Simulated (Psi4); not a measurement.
# UHF/STO-3G run of SnH2F (SMILES [F][SnH2]), part 2 of 2

Psi4 1.11. The steps go on from the part before.

**3. The singlet cation: the energy at HF/STO-3G**

job.inp reads:

```
memory 2200 MB

molecule {
  1 1
  F
  Sn 1 r2
  H 2 r3 1 a3
  H 2 r4 3 a4 1 d4

  r2 = 1.9318
  r3 = 1.726384
  a3 = 103.33191
  r4 = 1.726338
  a4 = 113.26008
  d4 = 111.0924
  units angstrom
  symmetry c1
  no_reorient
  no_com
}

set {
  basis         STO-3G
  puream        true
  e_convergence 1e-09
  d_convergence 1e-08
  scf_type      pk
}

E, wfn = energy("scf", return_wfn=True)
oeprop(wfn, "LOWDIN_CHARGES", "DIPOLE", "MAYER_INDICES", title="SCF")
```

Launch:

```
$ psi4 job.inp job.out -n 1
```

job.out:

```text
Psi4 1.11 release

   => Loading Basis Set <=

    Name: STO-3G
    Role: ORBITAL
    Keyword: BASIS

         ---------------------------------------------------------
                                   SCF
                              RHF Reference
                        1 Threads,   2098 MiB Core
         ---------------------------------------------------------

  ==> Geometry <==

    Molecular point group: c1
    Full point group: C1

    Geometry (in Angstrom), charge = 1, multiplicity = 1:

       Center              X                  Y                   Z               Mass
    ------------   -----------------  -----------------  -----------------  -----------------
         F            0.010583178360     0.006328589202    -1.677048603814    18.998403162730
         SN           0.010583178360     0.006328589202     0.254751396186   119.902201630000
         H            0.010583178360    -1.673530396456     0.652841214895     1.007825032230
         H           -1.469179490015     0.801310676240     0.652933285299     1.007825032230

  Running in c1 symmetry.

  Rotational constants: A =      2.98623  B =      0.26527  C =      0.25432 [cm^-1]
  Rotational constants: A =  89524.89534  B =   7952.45603  C =   7624.38866 [MHz]
  Nuclear repulsion =  157.420759599608942

  Charge       = 1
  Multiplicity = 1
  Electrons    = 60
  Nalpha       = 30
  Nbeta        = 30

  ==> Algorithm <==

  SCF Algorithm Type is PK.
  DIIS enabled.
  MOM disabled.
  Fractional occupation disabled.
  Guess Type is SAD.
  Energy threshold   = 1.00e-09
  Density threshold  = 1.00e-08
  Integral threshold = 1.00e-12

  ==> Primary Basis <==

  Basis Set: STO-3G
    Blend: STO-3G
    Number of shells: 16
    Number of basis functions: 34
    Number of Cartesian functions: 36
    Spherical Harmonics?: true
    Max angular momentum: 2

  ==> Integral Setup <==

  Using in-core PK algorithm.
   Calculation information:
      Number of atoms:                   4
      Number of AO shells:              16
      Number of primitives:             48
      Number of atomic orbitals:        36
      Number of basis functions:        34

      Integral cutoff                 1.00e-12
      Number of threads:                 1

  Performing in-core PK
  Using 354620 doubles for integral storage.
  We computed 8515 shell quartets total.
  Whereas there are 9316 unique shell quartets.

  ==> DiskJK: Disk-Based J/K Matrices <==

    J tasked:                  Yes
    K tasked:                  Yes
    wK tasked:                  No
    Memory [MiB]:             1573
    Schwarz Cutoff:          1E-12

  Minimum eigenvalue in the overlap matrix is 3.2853814101E-01.
  Reciprocal condition number of the overlap matrix is 1.8312475670E-01.
    Using symmetric orthogonalization.

  ==> Pre-Iterations <==

  SCF Guess: Superposition of Atomic Densities via on-the-fly atomic UHF (no occupation information).

   -------------------------
    Irrep   Nso     Nmo
   -------------------------
     A         34      34
   -------------------------
    Total      34      34
   -------------------------

  ==> Iterations <==

                        Total Energy        Delta E     RMS |[F,P]|

   @RHF iter SAD: -6059.00547635895873   -6.05901e+03   0.00000e+00
   @RHF iter   1: -6062.15799480004171   -3.15252e+00   1.01338e-02 DIIS/ADIIS
   @RHF iter   2: -6062.23869980606469   -8.07050e-02   1.48345e-03 DIIS/ADIIS
   @RHF iter   3: -6062.24233231086873   -3.63250e-03   6.74304e-04 DIIS/ADIIS
   @RHF iter   4: -6062.24330007920162   -9.67768e-04   3.49233e-04 DIIS/ADIIS
   @RHF iter   5: -6062.24383823216067   -5.38153e-04   1.07271e-04 DIIS/ADIIS
   @RHF iter   6: -6062.24390130851771   -6.30764e-05   2.19202e-05 DIIS
   @RHF iter   7: -6062.24390322948602   -1.92097e-06   8.62754e-06 DIIS
   @RHF iter   8: -6062.24390353431590   -3.04830e-07   2.58426e-06 DIIS
   @RHF iter   9: -6062.24390356471122   -3.03953e-08   4.83387e-07 DIIS
   @RHF iter  10: -6062.24390356565982   -9.48603e-10   7.60684e-08 DIIS
   @RHF iter  11: -6062.24390356568256   -2.27374e-11   8.13616e-09 DIIS
  Energy and wave function converged.

  ==> Post-Iterations <==

    Orbital Energies [Eh]
    ---------------------

    Doubly Occupied:

       1A   -1030.243904     2A   -153.874035     3A   -145.704375
       4A   -145.703582     5A   -145.703278     6A    -29.948424
       7A    -26.932891     8A    -26.930017     9A    -26.929112
      10A    -26.104821    11A    -18.535242    12A    -18.534597
      13A    -18.533630    14A    -18.530924    15A    -18.530832
      16A     -5.153936    17A     -3.911994    18A     -3.903464
      19A     -3.900543    20A     -1.647179    21A     -1.232217
      22A     -1.230646    23A     -1.229487    24A     -1.221625
      25A     -1.220083    26A     -0.790822    27A     -0.702404
      28A     -0.660550    29A     -0.637134    30A     -0.621312

    Virtual:

      31A     -0.195248    32A      0.105301    33A      0.192149
      34A      0.204471

    Final Occupation by Irrep:
              A
    DOCC [    30 ]
    NA   [    30 ]
    NB   [    30 ]

  @RHF Final Energy: -6062.24390356568256

   => Energetics <=

    Nuclear Repulsion Energy =            157.4207595996089424
    One-Electron Energy =               -8681.7232057463661477
    Two-Electron Energy =                2462.0585425810750166
    Total Energy =                      -6062.2439035656825581

Computation Completed

Properties will be evaluated at   0.000000,   0.000000,   0.000000 [a0]

Properties computed using the SCF density matrix

 Multipole Moments:

 ------------------------------------------------------------------------------------
     Multipole            Electronic (a.u.)      Nuclear  (a.u.)        Total (a.u.)
 ------------------------------------------------------------------------------------

 L = 1.  Multiply by 2.5417464519 to convert [e a0] to [Debye]
 Dipole X            :          2.2616440           -1.5763883            0.6852557
 Dipole Y            :          1.3524061           -0.9426577            0.4097484
 Dipole Z            :          3.1630223           -1.9843884            1.1786339
 Magnitude           :                                                    1.4236035

 ------------------------------------------------------------------------------------

	total time  =          1 seconds =       0.02 minutes

Properties will be evaluated at   0.000000,   0.000000,   0.000000 [a0]

Properties computed using the SCF density matrix

 Multipole Moments:

 ------------------------------------------------------------------------------------
     Multipole            Electronic (a.u.)      Nuclear  (a.u.)        Total (a.u.)
 ------------------------------------------------------------------------------------

 L = 1.  Multiply by 2.5417464519 to convert [e a0] to [Debye]
 Dipole X            :          2.2616440           -1.5763883            0.6852557
 Dipole Y            :          1.3524061           -0.9426577            0.4097484
 Dipole Z            :          3.1630223           -1.9843884            1.1786339
 Magnitude           :                                                    1.4236035

 ------------------------------------------------------------------------------------
  Lowdin Charges: (a.u.)
   Center  Symbol    Alpha    Beta     Spin     Total
       1     F     4.58486  4.58486  0.00000 -0.16972
       2    SN    24.36089 24.36089  0.00000  1.27821
       3     H     0.52712  0.52712  0.00000 -0.05424
       4     H     0.52712  0.52712  0.00000 -0.05425

  Total alpha = 30.00000, Total beta = 30.00000, Total charge =  1.00000

  Mayer Bond Indices:

  Irrep: 1 Size: 4 x 4

                 1                   2                   3                   4

    1     0.00000000000000     1.09990423759144     0.02775719296458     0.02775577969480
    2     1.09990423759144     0.00000000000000     0.94765436637045     0.94765522616332
    3     0.02775719296458     0.94765436637045     0.00000000000000     0.02231814563250
    4     0.02775577969480     0.94765522616332     0.02231814563250     0.00000000000000

  Atomic Valences:

 #  #
 Irrep: 1
      1:    1.155417210250829
      2:    2.995213830125224
      3:    0.997729704967535
      4:    0.997729151490625

    Psi4 run time: 0:00:00.32
```

Run time: 0.84 s. Hardware: 1 thread of AMD EPYC 9R45 (Zen 5), shared host; peak memory 0.18 GiB.

**4. What came out**

This closing draws on all 2 parts.

Level: UHF/STO-3G.

| quantity | value |
| --- | --- |
| doublet SnH2F: total energy | -6062.45067 Eh |
| doublet SnH2F: dipole moment | 2.10 D |
| doublet SnH2F: HOMO energy (highest over α and β) | -5.88 eV |
| doublet SnH2F: LUMO energy (lowest over α and β) | 4.63 eV |
| doublet SnH2F: ⟨S²⟩ | 0.753 |
| doublet SnH2F: largest force on an atom | 1.620 eV/Å |
| singlet cation: total energy | -6062.24390 Eh |
| singlet cation: HOMO energy | -16.91 eV |
| singlet cation: LUMO energy | -5.31 eV |
| singlet cation: HOMO–LUMO gap | 11.59 eV |
| vertical ionisation energy (to the singlet cation) | 5.626 eV |

**Reading.** The vertical ionisation energy comes to 5.63 eV (130 kcal/mol). The largest force (doublet SnH2F) is 1.62 eV/Å: the shape isn't a stationary point for this species at this level. Only the singlet of the ionised species was computed; a triplet could lie lower. In a minimal basis such a difference can be off by several eV, whatever the method. Mulliken charges (doublet SnH2F) run from -0.34 on F1 to +0.72 on Sn2; they depend strongly on the basis. Relativity is left out (doublet SnH2F) although the molecule holds a heavy atom.
